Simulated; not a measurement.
# ScHOF2 (SMILES [OH][Sc]([F])[F]) at PBE/def2-SVP

Aim: the energy change on altering one bond length of ScHOF2 at PBE/def2-SVP, from 2 runs. 

Program for the calculation: unnamed code.

## 1. The molecule

ScHOF2 has 5 atoms, charge 0, and is taken as a singlet. SMILES: `[OH][Sc]([F])[F]`. The shape is that of a PBE0-D4/def2-TZVP optimisation. This is one conformer, not always the lowest.

Bond lengths: O1–Sc2 1.852 Å, Sc2–F3 1.847 Å, Sc2–F4 1.847 Å, O1–H5 0.952 Å. Angles: O1–Sc2–F3 120.7°, O1–Sc2–F4 120.7°, F3–Sc2–F4 118.6°, Sc2–O1–H5 179.9°.

## 2. The energy at PBE/def2-SVP

Input file molecule.yaml:

```yaml
basis:
  gaussian: {orbitals: def2-SVP}
crystal:
  periodic: [false, false, false]
  atoms:
    - {symbol: O, position_ang: [-0.378000, 1.190600, -0.292600]}
    - {symbol: Sc, position_ang: [0.175400, -0.529500, 0.112900]}
    - {symbol: F, position_ang: [1.563500, -0.818700, 1.296800]}
    - {symbol: F, position_ang: [-0.649300, -1.991500, -0.658200]}
    - {symbol: H, position_ang: [-0.661800, 2.075600, -0.500500]}
hamiltonian: {xc: {name: PBE}}
accuracy: high
output: {orbitals: {seedname: orbitals}}
```

Started as:

```console
$ dft run molecule.yaml --threads 1 --pin off --max-ram 2610MiB --events-out events.jsonl --progress --plain --runs-dir runs
```

What it wrote:

```text
Warning: RAYON_NUM_THREADS=1 ignored (pool sized by the plan → 1); use --threads N
Functional definition: PBE
  name "PBE"
  parameter kappa = 0.804
  parameter beta = 0.06672455060314922
  exchange = pbe_x(kappa = kappa, mu = beta*pi^2/3)
  correlation = pbe_c(beta = beta)
1628 factors; integrals over basis functions are off by at most 9.3e-9 eV
mean field evaluation 1: about -28170.3509 eV, gradient 8.1e1 eV
mean field evaluation 2: about -27860.9428 eV, gradient 3.9e2 eV
mean field evaluation 4: about -28180.7382 eV, gradient 2.0e1 eV
mean field evaluation 8: about -28181.5982 eV, gradient 4.1e-1 eV
mean field evaluation 16: about -28181.5946 eV, gradient 1.6e-5 eV
mean field -28181.59464669 eV, -1035.6545010950 hartree, gradient 5.1e-8 eV, S^2 0.000000; 0 other end points of the search recorded, 0 dependent functions left out
reference -28181.59465277 eV, -1035.6545013184 hartree; 24, 24 occupied and 54, 54 virtual orbitals, 1628 factors
Total energy: -28181.59465277 eV, -1035.6545013184 hartree
```

Run time: 5.7 s. Hardware: 1 thread of Arm Neoverse V1, shared host; peak memory 0.2 GiB.

## 3. The distorted shape at the same level

Input file run.yaml:

```yaml
basis:
  gaussian: {orbitals: def2-SVP}
crystal:
  periodic: [false, false, false]
  atoms:
    - {symbol: O, position_ang: [-0.654698, 2.050644, -0.495349]}
    - {symbol: Sc, position_ang: [0.175400, -0.529500, 0.112900]}
    - {symbol: F, position_ang: [1.563500, -0.818700, 1.296800]}
    - {symbol: F, position_ang: [-0.649300, -1.991500, -0.658200]}
    - {symbol: H, position_ang: [-0.938498, 2.935644, -0.703249]}
output: {orbitals: {seedname: orbitals}}
accuracy: high
hamiltonian: {xc: {name: PBE}}
```

Started as:

```console
$ dft run run.yaml --threads 1 --pin off --max-ram 2610MiB --events-out events.jsonl --progress --plain --runs-dir runs
```

What it wrote, shortened:

```text
Warning: RAYON_NUM_THREADS=1 ignored (pool sized by the plan → 1); use --threads N
[... 6 set-up lines as earlier in the session ...]
1591 factors; integrals over basis functions are off by at most 8.0e-9 eV
mean field evaluation 1: about -28163.9100 eV, gradient 8.6e1 eV
mean field evaluation 2: about -27551.3194 eV, gradient 4.4e2 eV
mean field evaluation 4: about -28170.2730 eV, gradient 6.3e1 eV
mean field evaluation 8: about -28032.9273 eV, gradient 1.7e2 eV
mean field evaluation 16: about -28178.3518 eV, gradient 4.7e-2 eV
mean field evaluation 32: about -28042.7422 eV, gradient 1.3e2 eV
mean field evaluation 64: about -28178.1843 eV, gradient 4.4e0 eV
mean field -28178.35188482 eV, -1035.5353317944 hartree, gradient 2.3e-8 eV, S^2 0.000000; 4 other end points of the search recorded, 0 dependent functions left out
reference -28178.35189138 eV, -1035.5353320352 hartree; 24, 24 occupied and 54, 54 virtual orbitals, 1591 factors
Total energy: -28178.35189138 eV, -1035.5353320352 hartree
```

Run time: 9.9 s. Hardware: 1 thread of Arm Neoverse V1, shared host; peak memory 0.19 GiB.

## 4. What came out

Level: PBE/def2-SVP.

| quantity | value |
| --- | --- |
| first shape: total energy | -1035.65450 Eh |
| first shape: HOMO energy | -7.00 eV |
| first shape: LUMO energy | -2.68 eV |
| first shape: HOMO–LUMO gap | 4.32 eV |
| distorted shape: total energy | -1035.53533 Eh |
| distorted shape: HOMO energy | -4.14 eV |
| distorted shape: LUMO energy | -3.83 eV |
| distorted shape: HOMO–LUMO gap | 0.31 eV |
| energy change with the O1–Sc2 bond stretched from 1.852 to 2.778 Å | 3.243 eV |

With the O1–Sc2 bond stretched from 1.852 to 2.778 Å the energy rises by 3.24 eV (313 kJ/mol). The first shape isn't relaxed at this level, so the change isn't measured from a minimum. A restricted reference can't describe the breaking bond well at this length.
